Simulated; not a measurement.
# ThTe2 (CdCl2 type): how the settings move a single-point run, part 2 of 2

How sensitive is a single-point run of ThTe2 (CdCl2 type) to its settings? A reference run comes first, then four runs with altered input.

Reference level DFT PBE, scalar-relativistic, plane waves, PAW. Earlier steps stand in the parts before.

## Step 5: Changed: starting moments, xc_grid 2, hubbard.sites [{species: Th, l: f, u_eff: 6.0}], hubbard.double_counting amf, spin_polarized true

Input file input.yaml:

```yaml
crystal:
  lattice:
    - [2.268763553228, 1.309871248184, 8.654209512]
    - [-2.268763553228, 1.309871248184, 8.654209512]
    - [0.0, -2.619742496368, 8.654209512]
  atoms:
    - { symbol: Th, position: [0.0, 0.0, 0.0], spin: 1.0 }
    - { symbol: Te, position: [0.265962744, 0.265962744, 0.265962744], spin: 1.0 }
    - { symbol: Te, position: [0.734037256, 0.734037256, 0.734037256], spin: -1.0 }
basis:
  ecutwfc: 420
  ecutrho_ratio: 4
  xc_grid: 2
kpoints:
  mp_grid: { grid: [6, 6, 6] }
hamiltonian:
  xc: pbe
  hubbard: { sites: [{ species: Th, l: f, u_eff: 6.0 }], double_counting: amf }
scf:
  occupations: { method: gaussian, width: 0.05 }
output:
  forces: true
  stress: true
magnetization:
  spin_polarized: true
```

On the command line:

```sh
$ dft run input.yaml --threads 2 --pin off --max-ram 3072MiB --backend cpu --events-out ev --progress --plain --runs-dir out
```

The program printed:

```text
Warning: RAYON_NUM_THREADS=2 ignored (pool sized by the plan → 2); use --threads N
basis.fft_grid_basis auto: the FFT boxes are laid along the combinations [[1, 0, -1], [0, 1, -1], [0, 0, 1]] of the cell's own vectors, 4.538, 4.538 and 9.042 Å long. The dense box has 32×32×64 points. Along the cell's own vectors, as sized, it would have 64×64×64, 4.00 times as many. Of the 6 symmetry operations that the crystal satisfies within crystal.symmetry.tolerance (time reversal apart; of a slab, those that keep its plane) the dense box along the cell's own vectors carries 6, and the one as laid loses 4 of those. basis.fft_grid_basis: typed keeps the cell's own vectors: state it where this run's energies or levels are differenced outside the engine with another run's, or held beside a run that keeps those vectors.
Th: projections on atomic orbitals take those of the free atom [Xe 4f14 5d10] 5f0 6s2 6p6 6d2 7s2, of charge +0.00 (hamiltonian.pseudopotentials.projection_atoms); the dataset's partial waves leave at most 9.8e-5 of an orbital's norm unspanned inside its sphere
Te: projections on atomic orbitals take those of the free atom [Kr] 4d10 5s2 5p4, of charge +0.00 (hamiltonian.pseudopotentials.projection_atoms); the dataset's partial waves leave at most 7.8e-6 of an orbital's norm unspanned inside its sphere
[... 9 set-up lines as earlier in the session ...]
Crystal: 3 atoms, lattice volume = 154.311 Å³
Basis set: ecut = 420 eV, 3023 PW (Γ), FFT grids on a1−a3, a2−a3, a3, exchange–correlation on 64×64×128 points (8 copies of the dense FFT grid, shifted against one another)
Bands: 29, of which v1, the nominal top of the filled ones, is band 22 counted from 1 (21 counted from 0)
[... 2 set-up lines as earlier in the session ...]
Magnetic group: BNS 160.65 (UNI 1295), of the structure as read, at distance tolerance 5.4e-5 Å
k-points: 32 of 216 (time reversal used)
[... 6 set-up lines as earlier in the session ...]
Starting moments: Σ|m| = 3 μB on 3 of 3 sites
[... 2 set-up lines as earlier in the session ...]
SCF iter   1: F=—  HF=-27197.311919 eV  |F-HF|=—  |Δ(HF+E_count)|=         —  Δρ=3.51e-2 (↑3.29e-2 ↓3.51e-2)  dr2=3.34e0  dr2_m=1.42e0  M=0.000 μB ∫|m|=0.270 μB  β_m=0.30  ethr=3.10e-3  ⟨swp⟩=6.5  Hψ=8339  notcnv=0
preconditioner: auto → Resta (q_TF=auto, 2.213 Å⁻¹)  ε∞=5.8  [insulator: Δε(μ)=1.285 eV  Ē_g=5.484 eV  σ=0.050 eV  W_gap=1.00  n_scr=30 (ndim 8)  ℏωp=12.0 eV  f_vac=0.240  D(μ)=0.00/eV (n_scr^D=0)  ε∞_Penn≈5.8]
spin=Collinear: Resta preconditioning applied to the charge; magnetization (m = ρ↑ − ρ↓) channel mixes plain (no charge-response kernel on spin).
SCF iter   2: F=—  HF=-27197.083573 eV  |F-HF|=—  |Δ(HF+E_count)|=   2.28e-1  Δρ=2.43e-2 (↑2.36e-2 ↓2.43e-2)  dr2=1.09e0  dr2_m=7.14e-1  M=0.000 μB ∫|m|=0.193 μB  β_m=0.30  ethr=3.10e-3  ⟨swp⟩=2.0  Hψ=2672  notcnv=0  defer=134
SCF iter   3: F=—  HF=-27197.012602 eV  |F-HF|=—  |Δ(HF+E_count)|=   7.10e-2  Δρ=1.66e-2 (↑1.66e-2 ↓1.63e-2)  dr2=1.55e-1  dr2_m=3.59e-1  M=0.000 μB ∫|m|=0.140 μB  β_m=0.30  ethr=2.49e-3  ⟨swp⟩=2.0  Hψ=2352  notcnv=0  defer=140
SCF iter   4: F=—  HF=-27197.036045 eV  |F-HF|=—  |Δ(HF+E_count)|=   2.34e-2  Δρ=1.14e-2 (↑1.12e-2 ↓1.14e-2)  dr2=2.17e-2  dr2_m=1.78e-1  M=0.000 μB ∫|m|=0.111 μB  β_m=0.30  ethr=3.51e-4  ⟨swp⟩=2.7  Hψ=2596  notcnv=0  defer=144
SCF iter   5: F=—  HF=-27197.061717 eV  |F-HF|=—  |Δ(HF+E_count)|=   2.57e-2  Δρ=8.06e-3 (↑7.89e-3 ↓8.06e-3)  dr2=8.03e-3  dr2_m=8.89e-2  M=0.000 μB ∫|m|=0.087 μB  β_m=0.30  ethr=4.92e-5  ⟨swp⟩=2.0  Hψ=2534  notcnv=0  defer=144
SCF iter   6: F=—  HF=-27197.074336 eV  |F-HF|=—  |Δ(HF+E_count)|=   1.26e-2  Δρ=5.64e-3 (↑5.64e-3 ↓5.61e-3)  dr2=1.22e-3  dr2_m=4.45e-2  M=0.000 μB ∫|m|=0.068 μB  β_m=0.30  ethr=1.83e-5  ⟨swp⟩=2.2  Hψ=3108  notcnv=0  defer=144
SCF iter   7: F=—  HF=-27197.081477 eV  |F-HF|=—  |Δ(HF+E_count)|=   7.14e-3  Δρ=3.98e-3 (↑3.98e-3 ↓3.98e-3)  dr2=3.75e-4  dr2_m=2.23e-2  M=0.000 μB ∫|m|=0.054 μB  β_m=0.30  ethr=2.77e-6  ⟨swp⟩=2.5  Hψ=2712  notcnv=0  defer=144
Mixer restart at iter 7: flushing history
spin-set hold released at iteration 7 (site moments contracting): the magnetisation degrees of freedom join the quasi-Newton model from the next iteration; the mixer history was flushed
SCF iter   8: F=—  HF=-27197.084988 eV  |F-HF|=—  |Δ(HF+E_count)|=   3.51e-3  Δρ=2.82e-3 (↑2.82e-3 ↓2.82e-3)  dr2=2.75e-4  dr2_m=1.12e-2  M=0.000 μB ∫|m|=0.043 μB  β_m=0.65  ethr=8.52e-7  ⟨swp⟩=2.0  Hψ=2125  notcnv=0  defer=144
SCF iter   9: F=—  HF=-27197.089161 eV  |F-HF|=—  |Δ(HF+E_count)|=   4.17e-3  Δρ=1.24e-4 (↑1.24e-4 ↓1.16e-4)  dr2=4.67e-5  dr2_m=1.73e-5  M=0.000 μB ∫|m|=0.010 μB  β_m=0.82  ethr=6.24e-7  ⟨swp⟩=2.5  Hψ=3370  notcnv=0  defer=144
SCF iter  10: F=—  HF=-27197.089304 eV  |F-HF|=—  |Δ(HF+E_count)|=   1.43e-4  Δρ=5.18e-5 (↑4.69e-5 ↓5.18e-5)  dr2=1.93e-5  dr2_m=2.57e-6  M=0.000 μB ∫|m|=0.004 μB  β_m=0.91  ethr=1.06e-7  ⟨swp⟩=2.0  Hψ=2481  notcnv=0  defer=143
SCF iter  11: F=—  HF=-27197.089327 eV  |F-HF|=—  |Δ(HF+E_count)|=   2.28e-5  Δρ=1.72e-5 (↑1.64e-5 ↓1.72e-5)  dr2=5.06e-6  dr2_m=3.36e-8  M=0.000 μB ∫|m|=0.000 μB  β_m=0.86  ethr=4.39e-8  ⟨swp⟩=2.1  Hψ=2348  notcnv=0  defer=143
SCF iter  12: F=—  HF=-27197.089327 eV  |F-HF|=—  |Δ(HF+E_count)|=   1.28e-7  Δρ=7.86e-6 (↑7.86e-6 ↓5.92e-6)  dr2=8.28e-7  dr2_m=3.39e-8  M=0.000 μB ∫|m|=0.000 μB  β_m=0.93  ethr=1.15e-8  ⟨swp⟩=2.8  Hψ=2985  notcnv=0  defer=143
iter 13 did not close the SCF: its close was put off for a magnetic moment that had not settled (scf_convergence_deferred on its scf_iter line)
SCF iter  13: F=-27197.089327 eV  HF=-27197.089327 eV  |F-HF|=3.47e-9  |Δ(HF+E_count)|=   2.99e-7  Δρ=2.38e-6 (↑2.38e-6 ↓2.01e-6)  dr2=6.11e-8  dr2_m=3.49e-9  M=0.000 μB ∫|m|=0.000 μB  β_m=0.96  ethr=2.27e-10  ⟨swp⟩=3.0  Hψ=6989  notcnv=0
iter 14 did not close the SCF: its close was put off for a magnetic moment that had not settled (scf_convergence_deferred on its scf_iter line)
SCF iter  14: F=-27197.089327 eV  HF=-27197.089327 eV  |F-HF|=1.04e-9  |Δ(HF+E_count)|=   2.95e-8  Δρ=6.22e-7 (↑6.22e-7 ↓5.20e-7)  dr2=2.13e-9  dr2_m=2.37e-10  M=0.000 μB ∫|m|=0.000 μB  β_m=0.98  ethr=1.39e-10  ⟨swp⟩=2.1  Hψ=6126  notcnv=0
SCF iter  15: F=-27197.089327 eV  HF=-27197.089327 eV  |F-HF|=6.18e-11  |Δ(HF+E_count)|=   2.16e-9  Δρ=1.78e-7 (↑1.78e-7 ↓1.77e-7)  dr2=1.94e-10  dr2_m=1.95e-11  M=0.000 μB ∫|m|=0.000 μB  ethr=4.84e-12  ⟨swp⟩=1.0  Hψ=5206  notcnv=0
SCF 1 converged in 15 iterations: F = -27197.089327 eV  dr2 = 1.94e-10
WARN: the starting moments were not kept: the SCF closed with an absolute magnetisation of 1.0e-5 μB, where they sum to 3 μB in size (3 sites). That is at most 0.1 of that sum. Measured as dr2_m measures the in/out step, that magnetisation stands 9.4e-12 eV from none, at or under the dr2_threshold of 1.0e-7 eV: it is no larger than a step whose dr2_m would equal this threshold. The system may hold no moment; this SCF shows only that its start led to no more than that. To try another start: raise the starting moments (crystal.atoms[].spin, magnetization.per_species, magnetization.initial_magnetization, or on a non-collinear deck that types none of these the spinor_matrix: blocks that start its atoms; where the total moment is fixed, keep their sum and leave initial_magnetization as it is; typed ones take the place of any that the run laid by itself, positive ones on a crystal's lanthanoids without a Hubbard term where scf.initial_density.shell_occupations: [] is typed) or, if the notice of its spin-set hold's release reads "site moments contracting" or "site moments show no strong build", lengthen the hold (scf.mixing.spin_hold: { on: { confirm: 4 } }). Each may lead to a state that holds a moment. A second SCF, from the converged charge density, with the starting moments and any scf.initial_density.shell_occupations laid on it anew, would have followed, and was not run: the deck does not ask for one (magnetization.retry_lost_moments is false, the default). To let it run, set magnetization.retry_lost_moments: true and run the deck again, where that key's refused combinations let it; where memory then withholds it, that run's warning says so.
SCF converged after 15 iterations
Magnetization: 0.0000 μB (22.0000 up, 22.0000 down)
Absolute magnetization: 0.0000 μB (∫|ρ↑−ρ↓|, with the PAW one-centre terms)
Spin contamination: 0.0000 ħ² per cell (⟨S²⟩ above its minimum at these occupations)
Per-site moments (μB) at R_I (Å): [(-2.8027735118733687e-6, 1.2993725822125481), (1.8489065553669926e-6, 1.2993725822125481), (5.161253445328393e-7, 1.2993725822125481)]
Free energy (F): -27197.089327 eV
Harris-Foulkes:  -27197.089327 eV  (|F-HF|=6.18e-11)
Internal energy: -27197.089327 eV  (E = F + TS)
E sigma→0 (E₀):  -27197.089327 eV
Fermi energy:    5.190605 eV
--- Per-component energies (eV) ---
  E_band       = -742.109436
  E_kinetic    = 584.674025
  E_local      = -5078.467954  (includes V_loc(G=0)·N_el)
  E_nonlocal   = -459.243367
  E_hartree    = 2701.863518
  E_xc         = -635.791815
  E_vxc        = -383.453289  (∫ρ·V_xc dr)
  E_hubbard    = -0.045626  (on-site DFT+U / exact-exchange correction)
  E_vhub       = -0.091251  (the Hubbard potential's part of the band-sum identity)
  E_paw        = -21375.207575  (= ΣΔE_a)
  E_vpaw       = -809.254396  (= ΣTr[D̂ρ^β])
  E_aug_tail   = -0.000385  (compensation charges beyond the density's cutoff)
  E_ewald      = -2934.870148
  E_smearing   = -0.000000  (= −TS)
  E_closure    = -0.000000  (closes the sum)
  Σ components = -27197.089327   (vs F -27197.089327, Δ=0.00e0)
DFT+U double counting: amf (around mean field; hamiltonian.hubbard.double_counting)
--- Forces (eV/Å), atoms counted from 1 ---
  atom   1  Th    -0.00000000    -0.00000000    -0.00000073
  atom   2  Te     0.00000000     0.00000000     0.04490658
  atom   3  Te     0.00000000    -0.00000000    -0.04490242
  max |Σ_I F_I| component: 3.43e-6 eV/Å
--- Stress (GPa, compression-positive) ---
        0.069479       0.000000       0.000000
        0.000000       0.069479       0.000000
        0.000000       0.000000      -0.225502
  P = ⅓ Tr σ = -0.0288 GPa (-0.288 kbar)
Occupation matrices written to <dir>
```

It took 9.8 s on 2 threads of Intel Xeon 6975P-C (Granite Rapids), shared host; peak memory 0.69 GiB.

Changing the spin polarisation, numerical grids and Hubbard U moves the energy by -12.7 meV/atom, and the gap on the mesh goes from 1.75 to 1.81 eV and the largest force goes from 0.01 to 0.04 eV/Å. The U term adds an energy of its own, so the shift says nothing about which run is better.

## Step 6: Changing settings: dispersion d4

Input file input.yaml:

```yaml
crystal:
  lattice:
    - [2.268763553228, 1.309871248184, 8.654209512]
    - [-2.268763553228, 1.309871248184, 8.654209512]
    - [0.0, -2.619742496368, 8.654209512]
  atoms:
    - { symbol: Th, position: [0.0, 0.0, 0.0] }
    - { symbol: Te, position: [0.265962744, 0.265962744, 0.265962744] }
    - { symbol: Te, position: [0.734037256, 0.734037256, 0.734037256] }
basis:
  ecutwfc: 420
  ecutrho_ratio: 4
kpoints:
  mp_grid: { grid: [6, 6, 6] }
hamiltonian:
  xc: pbe
  dispersion: d4
scf:
  occupations: { method: gaussian, width: 0.05 }
output:
  forces: true
  stress: true
  write_density: true
  write_potential: true
  elf: true
  volumetric_format: npy
```

On the command line:

```sh
$ dft run input.yaml --threads 2 --pin off --max-ram 3072MiB --backend cpu --events-out ev --progress --plain --runs-dir out
```

The program printed:

```text
Warning: RAYON_NUM_THREADS=2 ignored (pool sized by the plan → 2); use --threads N
basis.fft_grid_basis auto: the FFT boxes are laid along the combinations [[1, -1, 0], [0, 1, 0], [0, -1, 1]] of the cell's own vectors, 4.538, 9.042 and 4.538 Å long. The dense box has 32×64×32 points. Along the cell's own vectors, as sized, it would have 64×64×64, 4.00 times as many. Of the 12 symmetry operations that the crystal satisfies within crystal.symmetry.tolerance (time reversal apart; of a slab, those that keep its plane) the dense box along the cell's own vectors carries 12, and the one as laid loses 8 of those. basis.fft_grid_basis: typed keeps the cell's own vectors: state it where this run's energies or levels are differenced outside the engine with another run's, or held beside a run that keeps those vectors. Those combinations have planes normal to reciprocal vector 3, as the cell's own vectors have. Each planar average written beside output.write_density, output.write_potential has a row for each plane of the box: 32. The volumetric files lie along those combinations, not along the cell's own vectors: a cube or XSF file states them, and fields.json those of NumPy files.
[... 9 set-up lines as earlier in the session ...]
Crystal: 3 atoms, lattice volume = 154.311 Å³
Basis set: ecut = 420 eV, 3023 PW (Γ), FFT grids on a1−a2, a2, −a2+a3, exchange–correlation on 64×128×64 points (8 copies of the dense FFT grid, shifted against one another)
Bands: 27, of which v1, the nominal top of the filled ones, is band 22 counted from 1 (21 counted from 0)
[... 2 set-up lines as earlier in the session ...]
k-points: 32 of 216
[... 5 set-up lines as earlier in the session ...]
Initial density: superposition of atomic densities (neutral atoms: chi_scale 0, normalization atom), corrected by the library's trained network
[... 2 set-up lines as earlier in the session ...]
SCF iter   1: F=—  HF=-27198.077693 eV  |F-HF|=—  |Δ(HF+E_count)|=         —  Δρ=1.49e-3  dr2=5.34e-3  ethr=1.77e-3  ⟨swp⟩=6.0  Hψ=3489  notcnv=0
preconditioner: auto → Resta (q_TF=auto, 2.213 Å⁻¹)  ε∞=5.4  [insulator: Δε(μ)=1.755 eV  Ē_g=5.707 eV  σ=0.050 eV  W_gap=1.00  n_scr=30 (ndim 8)  ℏωp=12.0 eV  f_vac=0.262  D(μ)=0.00/eV (n_scr^D=0)  ε∞_Penn≈5.4]
SCF iter   2: F=—  HF=-27198.076399 eV  |F-HF|=—  |Δ(HF+E_count)|=   1.29e-3  Δρ=8.28e-4  dr2=6.57e-4  ethr=1.21e-5  ⟨swp⟩=2.0  Hψ=1950  notcnv=0  defer=19
SCF iter   3: F=—  HF=-27198.076628 eV  |F-HF|=—  |Δ(HF+E_count)|=   2.28e-4  Δρ=4.28e-4  dr2=2.03e-4  ethr=1.49e-6  ⟨swp⟩=3.0  Hψ=1408  notcnv=0  defer=19
SCF iter   4: F=—  HF=-27198.076806 eV  |F-HF|=—  |Δ(HF+E_count)|=   1.79e-4  Δρ=7.81e-5  dr2=1.85e-5  ethr=4.61e-7  ⟨swp⟩=2.8  Hψ=1459  notcnv=0  defer=19
SCF iter   5: F=—  HF=-27198.076882 eV  |F-HF|=—  |Δ(HF+E_count)|=   7.56e-5  Δρ=2.84e-5  dr2=3.39e-6  ethr=4.21e-8  ⟨swp⟩=2.0  Hψ=1504  notcnv=0  defer=19
SCF iter   6: F=—  HF=-27198.076883 eV  |F-HF|=—  |Δ(HF+E_count)|=   1.07e-6  Δρ=1.27e-5  dr2=5.50e-7  ethr=7.71e-9  ⟨swp⟩=3.0  Hψ=1511  notcnv=0  defer=19
SCF iter   7: F=-27198.076884 eV  HF=-27198.076884 eV  |F-HF|=3.63e-8  |Δ(HF+E_count)|=   7.51e-7  Δρ=4.00e-6  dr2=3.55e-8  ethr=2.27e-10  ⟨swp⟩=15.8  Hψ=6974  notcnv=0
SCF 1 converged in 7 iterations: F = -27198.076884 eV  dr2 = 3.55e-8
WARN: The input density's exchange-correlation potential varies sharply where the density is thin. Do not read a vacuum level from v_tot or v_xc, or from such a field of the output density. On a cell that repeats whose density bears no net charge and no dipole along the vacuum's axis use v_es (v_loc + v_h of the components); under efield.dipole_correction with no amplitude use v_es + v_field, which holds any external_charges[].barrier, or the levels of the report's work_function block, which leave it out; under a non-zero efield.amplitude the vacuum is tilted and has no level; on a cell that repeats and bears such a dipole with no correction it is tilted too, and efield.dipole_correction with no amplitude gives each side of its ramp a level where efield: is served; in a cell that repeats whose density bears a net charge (total_charge, or a fill off its count) it is curved and has none; of a slab under crystal.periodic whose density bears no net charge use v_es, which has a level on each side, short of where the two are joined; of another it falls or rises all the way out and has none; of a slab beside external_charges read slab_vacuum_level instead, which it has where they leave it neutral. The grid or the basis barely resolves most such structure, and the values can differ between equally converged runs; as a rule a tighter scf.convergence.dr2_threshold does not remove it. Where the density itself ripples (under the LDA too) a higher basis.ecutwfc lessens it. The files hold the spikes' plane waves up to the density's cutoff. Files: v_tot and the like, and their columns of v_z.tsv (output.write_potential); v_xc and the like, and their columns of v_comp_z.tsv (output.write_potential_components); where files of the output density stand in their place, no point of their own thin density is over the threshold below, and this is of outcome.potential() and, of a run that writes arrays (npy), the arrays of these names. Measured: with its Gaussian average of σ = 0.25 Å subtracted twice, the exchange-correlation potential is over 0.1 eV at 51 of the grid points where the equally averaged density (valence and model cores) is under 1e-3 e/Å³, and 2.09 eV at the most among them, at an averaged density of 8.8e-4 e/Å³. See output.write_potential in the manual, Limitations
SCF converged after 7 iterations
Free energy (F): -27198.076884 eV
Harris-Foulkes:  -27198.076884 eV  (|F-HF|=3.63e-8)
Internal energy: -27198.076884 eV  (E = F + TS)
E sigma→0 (E₀):  -27198.076884 eV
Fermi energy:    5.200522 eV
--- Per-component energies (eV) ---
  E_band       = -742.598223
  E_kinetic    = 584.471184
  E_local      = -5077.277664  (includes V_loc(G=0)·N_el)
  E_nonlocal   = -459.842851
  E_hartree    = 2701.262048
  E_xc         = -635.906390
  E_vxc        = -383.585015  (∫ρ·V_xc dr)
  E_paw        = -21374.886893  (= ΣΔE_a)
  E_vpaw       = -808.893705  (= ΣTr[D̂ρ^β])
  E_aug_tail   = -0.000385  (compensation charges beyond the density's cutoff)
  E_ewald      = -2934.870148
  E_disp       = -1.025784  (pairwise vdW)
  E_smearing   = -0.000000  (= −TS)
  E_closure    = 0.000000  (closes the sum)
  Σ components = -27198.076884   (vs F -27198.076884, Δ=0.00e0)
--- Forces (eV/Å), atoms counted from 1 ---
  atom   1  Th     0.00000000     0.00000000     0.00000000
  atom   2  Te    -0.00000000     0.00000000     0.07086639
  atom   3  Te     0.00000000    -0.00000000    -0.07086639
  max |Σ_I F_I| component: 7.23e-30 eV/Å
--- Stress (GPa, compression-positive) ---
       -1.151788       0.000000      -0.000000
        0.000000      -1.151788      -0.000000
       -0.000000      -0.000000      -0.906079
  P = ⅓ Tr σ = -1.0699 GPa (-10.699 kbar)
--- Band table (eV; the first three rows and the last of 32) ---
  k-point 0: bands = ["-34.7376", "-30.7467", "-30.7467", "-30.7462", "-30.7462", "-30.7355", "-30.7353", "-30.7339", "-30.7339", "-30.7334", "-30.7334", "-12.8039", "-12.5473", "-12.5473", "-5.6256", "-4.7161", "1.8800", "2.8139", "2.8139", "3.9596", "4.2791", "4.2791", "6.6946", "6.6946", "6.7497", "7.0774", "7.0774"]
  k-point 1: bands = ["-34.7363", "-30.7467", "-30.7464", "-30.7461", "-30.7457", "-30.7354", "-30.7353", "-30.7339", "-30.7338", "-30.7334", "-30.7333", "-12.7774", "-12.6376", "-12.5636", "-5.4125", "-4.8025", "2.1068", "2.6194", "2.9195", "3.5229", "4.1039", "4.2780", "6.3238", "6.7451", "6.9499", "7.0852", "7.0917"]
  k-point 2: bands = ["-34.7337", "-30.7467", "-30.7465", "-30.7459", "-30.7440", "-30.7352", "-30.7351", "-30.7337", "-30.7335", "-30.7335", "-30.7330", "-12.8141", "-12.7165", "-12.5957", "-5.1370", "-4.8041", "1.9687", "2.6810", "3.0191", "3.1750", "3.9709", "4.1141", "6.1515", "6.7783", "6.8187", "7.0251", "7.1160"]
  k-point 31: bands = ["-34.7376", "-30.7467", "-30.7467", "-30.7462", "-30.7462", "-30.7355", "-30.7354", "-30.7339", "-30.7339", "-30.7334", "-30.7334", "-12.8039", "-12.5473", "-12.5473", "-5.6156", "-4.7315", "2.0104", "2.8167", "2.8167", "3.7004", "4.2732", "4.2732", "6.6970", "6.6970", "6.7226", "7.0769", "7.0769"]
```

Wall time 2.5 s (2 threads of Intel Xeon 6975P-C (Granite Rapids), shared host); peak memory 0.53 GiB.

The energy moves by -341.9 meV/atom, nearly all of it the dispersion term itself (-341.9 meV/atom); that offset belongs to the model and is no gain or loss of stability; the pressure goes from 0.0 to -1.1 GPa and the largest force goes from 0.01 to 0.07 eV/Å.

## Step 7: Side by side

The summary covers parts 1 to 2.

| run | ending | energy change | pressure (GPa) | gap (eV) | force (eV/Å) | cycles | time |
| --- | --- | --- | --- | --- | --- | --- | --- |
| reference | converged | 0 | 0.0 | 1.75 | 0.01 | 7 | 17 s |
| 1: starting moments, ecutwfc 500 eV, hubbard.sites [{species: Th, l: f, u_eff: 6.0}], hubbard.double_counting fll, spin_polarized true | converged | +387.5 meV/atom (U changed: no physical gain or loss) | 1.2 | 1.21 | 0.41 | 15 | 13 s |
| 2: hubbard.sites [{species: Th, l: f, u_eff: 2.0}], hubbard.double_counting fll | converged | +166.3 meV/atom (U changed: no physical gain or loss) | 0.4 | 1.57 | 0.13 | 9 | 2.9 s |
| 3: starting moments, xc_grid 2, hubbard.sites [{species: Th, l: f, u_eff: 6.0}], hubbard.double_counting amf, spin_polarized true | converged | -12.7 meV/atom (U changed: no physical gain or loss) | 0.0 | 1.81 | 0.04 | 15 | 9.8 s |
| 4: dispersion d4 | converged | -341.9 meV/atom (offset of the dispersion model) | -1.1 | 1.75 | 0.07 | 7 | 2.5 s |

Times don't compare one to one where runs were asked for different outputs or read a saved state (see the inputs); cycles may leave out searches for a lower state.

Residual by cycle in the longest SCF loop of each run; runs are numbered as in the table. The quantity is the density residual dr2, in eV.

```csv
cycle,reference,run 1,run 2,run 3,run 4
1,0.00545,1.92,3.86,3.34,0.00534
2,9.4e-4,0.748,0.405,1.09,6.6e-4
4,2.1e-5,0.0134,0.00515,0.0217,1.8e-5
5,6.2e-6,0.00352,7.6e-4,0.00803,3.4e-6
6,3.3e-7,3.1e-4,1.4e-4,0.00122,5.5e-7
7,3.5e-8,1.1e-4,1.0e-5,3.8e-4,3.6e-8
9,-,1.5e-5,7.9e-8,4.7e-5,-
10,-,6.0e-6,-,1.9e-5,-
11,-,1.3e-5,-,5.1e-6,-
12,-,5.6e-8,-,8.3e-7,-
14,-,1.9e-9,-,2.1e-9,-
15,-,9.8e-11,-,1.9e-10,-
```

**Reading.** A changed U is a change of model: its shifts are not errors of convergence. The gap of the reference lacks spin-orbit coupling, though the cell holds Te and Th.
